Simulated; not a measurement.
# MoSe (P3m1): reference runs

How does MoSe come out in PBE? The cell is run as given and disturbed.

Program: an electronic-structure code. These are calculated values, not measurements. Logs are shortened: lines on timing, memory, paths and dates and some standing lists are left out, and cuts for length are marked.

## 1. The structure

Symmetry: P3m1, No. 156, trigonal system. Conventional cell: a = 3.471 Å, b = 3.471 Å, c = 4.373 Å, α = 90.00°, β = 90.00°, γ = 120.00°. Around Mo (site symmetry 3m) lie 3 Se at 2.04 Å. Around Se (site symmetry 3m) lie 3 Mo at 2.04 Å.

The cell was built by a generator and needn't be a form met in nature.

## 2. Single point, PBE

The input, input.yaml:

```yaml
crystal:
  lattice:
    - [3.47066859, 0.0, 0.0]
    - [-1.7353343, 3.00568717, 0.0]
    - [0.0, 0.0, 4.37279534]
  atoms:
    - { symbol: Mo, position: [0.66666667, 0.33333333, 0.02544455] }
    - { symbol: Se, position: [0.33333333, 0.66666667, 0.11843047] }
kpoints:
  mp_grid: { grid: [9, 9, 6] }
scf:
  occupations: { method: fermi_dirac, width: 0.05 }
hamiltonian:
  xc: pbe
  pseudopotentials: { kind: all_electron, lapw: { basis_error: 0.001 } }
output:
  forces: true
  stress: true
  eigenvalues: true
  populations: true
```

Potentials or basis: all-electron LAPW, scalar-relativistic.

On the command line:

```
$ dft run input.yaml --threads 1 --pin off --max-ram 3072MiB --backend cpu --events-out ev --progress --plain --runs-dir out
```

What it wrote:

```text
Warning: RAYON_NUM_THREADS=1 ignored (pool sized by the plan → 1); use --threads N
Mo: projections on atomic orbitals take those of the free atom 1s2 2s2 2p6 3s2 3p6 3d10 4s2 4p6 4d5 5s1, of charge +0.00 (hamiltonian.pseudopotentials.projection_atoms)
Se: projections on atomic orbitals take those of the free atom 1s2 2s2 2p6 3s2 3p6 3d10 4s2 4p4, of charge +0.00 (hamiltonian.pseudopotentials.projection_atoms)
LAPW: plane waves up to 10.997 Å⁻¹, error target 1.0e-3 eV per atom; small_component_spin mean_spin; Se in spheres of 1.039 Å, 24 of its electrons in bands, Dirac shells []; Mo in spheres of 1.005 Å, 32 of its electrons in bands, Dirac shells [] (how accurate: hamiltonian.pseudopotentials.lapw.basis_error, Limitations)
Engine: dft, x86_64-unknown-linux-gnu
Pseudopotentials: kind: all_electron
Pseudopotential: Mo, LAPW, valence charge 32, lapw/all_electron/scalar/gaussian/Mo, Koelling and Harmon's equation, gaussian nucleus
Pseudopotential: Se, LAPW, valence charge 24, lapw/all_electron/scalar/gaussian/Se, Koelling and Harmon's equation, gaussian nucleus
Functional definition: PBE
  parameter kappa = 0.804
  parameter beta = 0.06672455060314922
  exchange = pbe_x(kappa = kappa, mu = beta*pi^2/3)
  correlation = pbe_c(beta = beta)
Crystal: 2 atoms, lattice volume = 45.616 Å³
Basis set: ecut = 460.7155846130087 eV, 1011 PW (Γ), exchange–correlation at level 2
Bands: 34, of which v1, the nominal top of the filled ones, is band 28 counted from 1 (27 counted from 0)
Symmetry: 6 space group operations
Space group: P3m1 (ITA 156), of the structure as read, at distance tolerance 3.6e-5 Å
k-points: 62 of 486 (time reversal used)
Non-local potential: Mo, projectors of the file, none
Non-local potential: Se, projectors of the file, none
Initial density: superposition of atomic densities (chi_scale 0.1, normalization cell, long waves kept (reshape's long-wave potential 0.00 eV rms))
Initial wavefunctions: plane waves of lowest kinetic energy (no species holds an atomic orbital)
Functional: x = pbe(κ = 0.804, μ = 0.2195149727645171), c = pbe(β = 0.06672455060314922)
iter 1 solved again at ethr=2.83e-3 eV; its pass at ethr=1.00e-1 eV (dr2=1.58e0 eV) is discarded
SCF iter   1: F=—  HF=-176297.479883 eV  |F-HF|=—  |Δ(HF+E_count)|=         —  Δρ=4.84e-2  dr2=1.58e0  ethr=2.83e-3  ⟨swp⟩=2.0  Hψ=13330  notcnv=0
preconditioner: auto → LDOS  [metal: Δε(μ)=0.031 eV  Ē_g=10.904 eV  σ=0.050 eV  W_gap=0.15  n_scr=20 (ndim 8)  ℏωp=19.0 eV  f_vac=0.291  D(μ)=3.50/eV (n_scr^D=40)  β→1.0]
SCF iter   2: F=—  HF=-176296.940091 eV  |F-HF|=—  |Δ(HF+E_count)|=   5.40e-1  Δρ=2.35e-2  dr2=1.98e-1  ethr=2.83e-3  ⟨swp⟩=3.0  Hψ=6751  notcnv=0
SCF iter   3: F=—  HF=-176296.988235 eV  |F-HF|=—  |Δ(HF+E_count)|=   4.81e-2  Δρ=1.06e-2  dr2=5.57e-2  ethr=3.54e-4  ⟨swp⟩=3.0  Hψ=6578  notcnv=0
SCF iter   4: F=—  HF=-176296.981920 eV  |F-HF|=—  |Δ(HF+E_count)|=         —  Δρ=4.26e-3  dr2=8.67e-3  ethr=9.94e-5  ⟨swp⟩=2.0  Hψ=6076  notcnv=0
the basis was enlarged: its passes take 230.3 KiB over the memory plan, 1 of 1 planned eigensolver slots
SCF iter   5: F=—  HF=-176296.982013 eV  |F-HF|=—  |Δ(HF+E_count)|=   9.29e-5  Δρ=1.24e-3  dr2=8.82e-4  ethr=1.55e-5  ⟨swp⟩=2.0  Hψ=5732  notcnv=0
iter 6 solved again at ethr=8.28e-8 eV; its pass at ethr=1.58e-6 eV (dr2=4.64e-5 eV) is discarded
SCF iter   6: F=—  HF=-176296.981377 eV  |F-HF|=—  |Δ(HF+E_count)|=   6.37e-4  Δρ=3.30e-4  dr2=4.66e-5  ethr=8.28e-8  ⟨swp⟩=2.0  Hψ=10038  notcnv=0
SCF iter   7: F=—  HF=-176296.981391 eV  |F-HF|=—  |Δ(HF+E_count)|=   1.39e-5  Δρ=1.21e-4  dr2=8.02e-6  ethr=8.28e-8  ⟨swp⟩=3.0  Hψ=5948  notcnv=0
SCF iter   8: F=—  HF=-176296.981392 eV  |F-HF|=—  |Δ(HF+E_count)|=   9.74e-7  Δρ=3.55e-5  dr2=6.36e-7  ethr=1.43e-8  ⟨swp⟩=2.7  Hψ=5784  notcnv=0
SCF iter   9: F=-176296.981392 eV  HF=-176296.981392 eV  |F-HF|=1.13e-8  |Δ(HF+E_count)|=   2.50e-7  Δρ=6.48e-6  dr2=1.83e-8  ethr=1.14e-9  ⟨swp⟩=3.0  Hψ=6013  notcnv=0
SCF 1 converged in 9 iterations: F = -176296.981392 eV  dr2 = 1.83e-8
SCF converged after 9 iterations
Free energy (F): -176296.981392 eV
Harris-Foulkes:  -176296.981392 eV  (|F-HF|=1.13e-8)
Internal energy: -176296.944789 eV  (E = F + TS)
E sigma→0 (E₀):  -176296.963090 eV
Entropy (-TS):   -0.036603 eV (-18.302 meV/atom)
Fermi energy:    12.165156 eV
--- Per-component energies (eV) ---
  E_band       = -6851.378623
  E_kinetic    = 181922.226846
  E_xc         = -5776.296110
  E_electrostatic = -352442.875524  (all electrons and nuclei)
  E_smearing   = -0.036603  (= −TS)
  E_closure    = 0.000000  (closes the sum)
  E_atoms      = -176289.095232  (free atoms, spherical and without spin; not in F)
  Σ components = -176296.981392   (vs F -176296.981392, Δ=0.00e0)
  Basis errors (estimates in eV, not in F): energy 5.2e-4 per atom: plane waves 4.6e-4 (2.8e-4 summed), levels above the bands 1.5e-92, relativity 1.3e-7, radial functions 6.8e-5, core shells 1.9e-10; eigenvalues (radial functions only) 8.1e-7; not estimated: angular momenta, meshes, grids; target (lapw.basis_error) 1.0e-3; muffin-tin radii Se 1.039 Å, Mo 1.005 Å
--- Forces (eV/Å), atoms counted from 1 ---
  atom   1  Mo     0.00000000     0.00000000    -6.15923045
  atom   2  Se    -0.00000000    -0.00000000     6.15923682
  max |Σ_I F_I| component: 6.37e-6 eV/Å
--- Stress (GPa, compression-positive) ---
      103.398176       0.000000      -0.000000
        0.000000     103.398176      -0.000000
       -0.000000      -0.000000       1.898315
  P = ⅓ Tr σ = 69.5649 GPa (695.649 kbar)
--- Band table (eV; the first three rows and the last of 62) ---
  k-point 0: bands = ["-459.2426", "-361.9669", "-361.9669", "-361.9101", "-203.8349", "-203.8349", "-203.7877", "-203.7857", "-203.7857", "-196.8115", "-136.3062", "-136.2852", "-136.2852", "-47.9265", "-36.6279", "-36.6279", "-36.5576", "-36.5450", "-36.5450", "-22.4731", "-22.4731", "-21.8961", "-3.1901", "5.8195", "5.8195", "7.6008", "11.4207", "12.2967", "12.2967", "16.7059", "19.3437", "20.4763", "20.4763", "23.9594"]
  k-point 1: bands = ["-459.2426", "-361.9669", "-361.9669", "-361.9101", "-203.8349", "-203.8349", "-203.7877", "-203.7857", "-203.7857", "-196.8115", "-136.3062", "-136.2852", "-136.2852", "-47.9265", "-36.6279", "-36.6279", "-36.5576", "-36.5450", "-36.5450", "-22.4730", "-22.4730", "-21.8974", "-3.1706", "5.8242", "5.8242", "7.3925", "11.7511", "12.2648", "12.2648", "16.7914", "19.3266", "20.4711", "20.4711", "23.3966"]
  k-point 2: bands = ["-459.2426", "-361.9669", "-361.9669", "-361.9101", "-203.8349", "-203.8349", "-203.7877", "-203.7857", "-203.7857", "-196.8115", "-136.3062", "-136.2852", "-136.2852", "-47.9264", "-36.6279", "-36.6279", "-36.5576", "-36.5450", "-36.5450", "-22.4729", "-22.4729", "-21.9002", "-3.1310", "5.8337", "5.8337", "7.0338", "12.2026", "12.2026", "12.4148", "17.0400", "18.7980", "20.4372", "20.4372", "23.2850"]
  k-point 61: bands = ["-459.2426", "-361.9669", "-361.9669", "-361.9101", "-203.8349", "-203.8349", "-203.7877", "-203.7857", "-203.7857", "-196.8115", "-136.3062", "-136.2852", "-136.2852", "-47.9068", "-36.6123", "-36.5786", "-36.5674", "-36.5465", "-36.5460", "-22.8374", "-22.6843", "-21.8595", "-1.5321", "7.0368", "7.4892", "7.6691", "9.8059", "12.3661", "13.1496", "14.4591", "15.8573", "16.3962", "19.5150", "22.9001"]
--- Löwdin populations: 2 sites ---
  site symbol       q [e]
     0     Mo     42.4045
     1     Se     33.4152
  spilling = 0.002373 (of n_electrons = 76.000000)
```

Wall time 2.6 min (1 thread of Intel Xeon at 2.50GHz (Skylake/Cascade Lake), shared host); peak memory 0.55 GiB.

Results:

- Free energy: -176296.9814 eV
- Pressure: 69.6 GPa
- Largest force: 6.159 eV/Å
- Band gap on the k mesh: none (metal or under the smearing width)
- Loewdin charges: Mo -0.40; Se +0.58 e

Forces on the atoms (eV/Å):
```
Mo   0.000  0.000 -6.159
Se   0.000  0.000  6.159
```

Levels at points of the mesh, in eV from the Fermi level:
```
            k point  band 24  band 25  band 26  band 27  band 28  band 29  band 30  band 31  band 32  band 33
 (0.00, 0.00, 0.00)    -6.35    -6.35    -4.56    -0.74     0.13     0.13     4.54     7.18     8.31     8.31
(0.00, 0.00, -0.50)    -6.33    -6.33    -5.29     0.01     0.01     0.60     5.16     6.01     8.24     8.24
```

Caveat: the atomic charges don't sum to the cell's charge; the pressure on the cell as given is tens of GPa; this functional lacks dispersion, which binds the layers, so the pressure and a relaxed spacing across them are unreliable; forces of over 1 eV/Å show positions far from the minimum, so gaps and moduli don't describe the material at rest.

## 3. Single point, PBE (atoms moved at random, drawn with an rms of 0.05 Å)

Changes to input.yaml since step 2:

```diff
@@ -6,4 +6,4 @@
   atoms:
-    - { symbol: Mo, position: [0.66666667, 0.33333333, 0.02544455] }
-    - { symbol: Se, position: [0.33333333, 0.66666667, 0.11843047] }
+    - { symbol: Mo, position: [0.663888, 0.337493, 0.019878] }
+    - { symbol: Se, position: [0.354963, 0.686462, 0.118412] }
 kpoints:
```

Potentials or basis: all-electron LAPW, scalar-relativistic.

On the command line:

```
$ dft run input.yaml --threads 1 --pin off --max-ram 3072MiB --backend cpu --events-out ev --progress --plain --runs-dir out
```

It took 9.1 min on 1 thread of Intel Xeon at 2.50GHz (Skylake/Cascade Lake), shared host; peak memory 1.3 GiB.

Results (log left out):

| Quantity | Value |
| --- | --- |
| Free energy | -176297.0275 eV |
| Pressure | 68.7 GPa |
| Largest force | 7.534 eV/Å |
| Band gap on the k mesh | none (metal or under the smearing width) |
| Loewdin charges | Mo -0.40; Se +0.58 e |

Forces in eV/Å, atoms in the order of the input:
```
Mo   2.268  2.153 -6.855
Se  -2.268 -2.153  6.855
```

Stress tensor (GPa, compression positive):
```
 89.20 -14.09  -3.41
-14.09 113.11  -3.23
 -3.41  -3.23   3.67
```

Levels at points of the mesh, in eV from the Fermi level:
| k point | band 25 | band 26 | band 27 | band 28 | band 29 | band 30 | band 31 | band 32 |
| --- | --- | --- | --- | --- | --- | --- | --- | --- |
| (0.00, 0.00, 0.00) | -6.20 | -4.66 | -0.71 | -0.06 | 0.23 | 4.45 | 7.04 | 8.15 |
| (0.00, 0.00, -0.50) | -6.19 | -5.36 | -0.18 | 0.10 | 0.58 | 5.04 | 6.08 | 8.05 |

Caveat: the atomic charges don't sum to the cell's charge; the cell as given lies far from equilibrium.
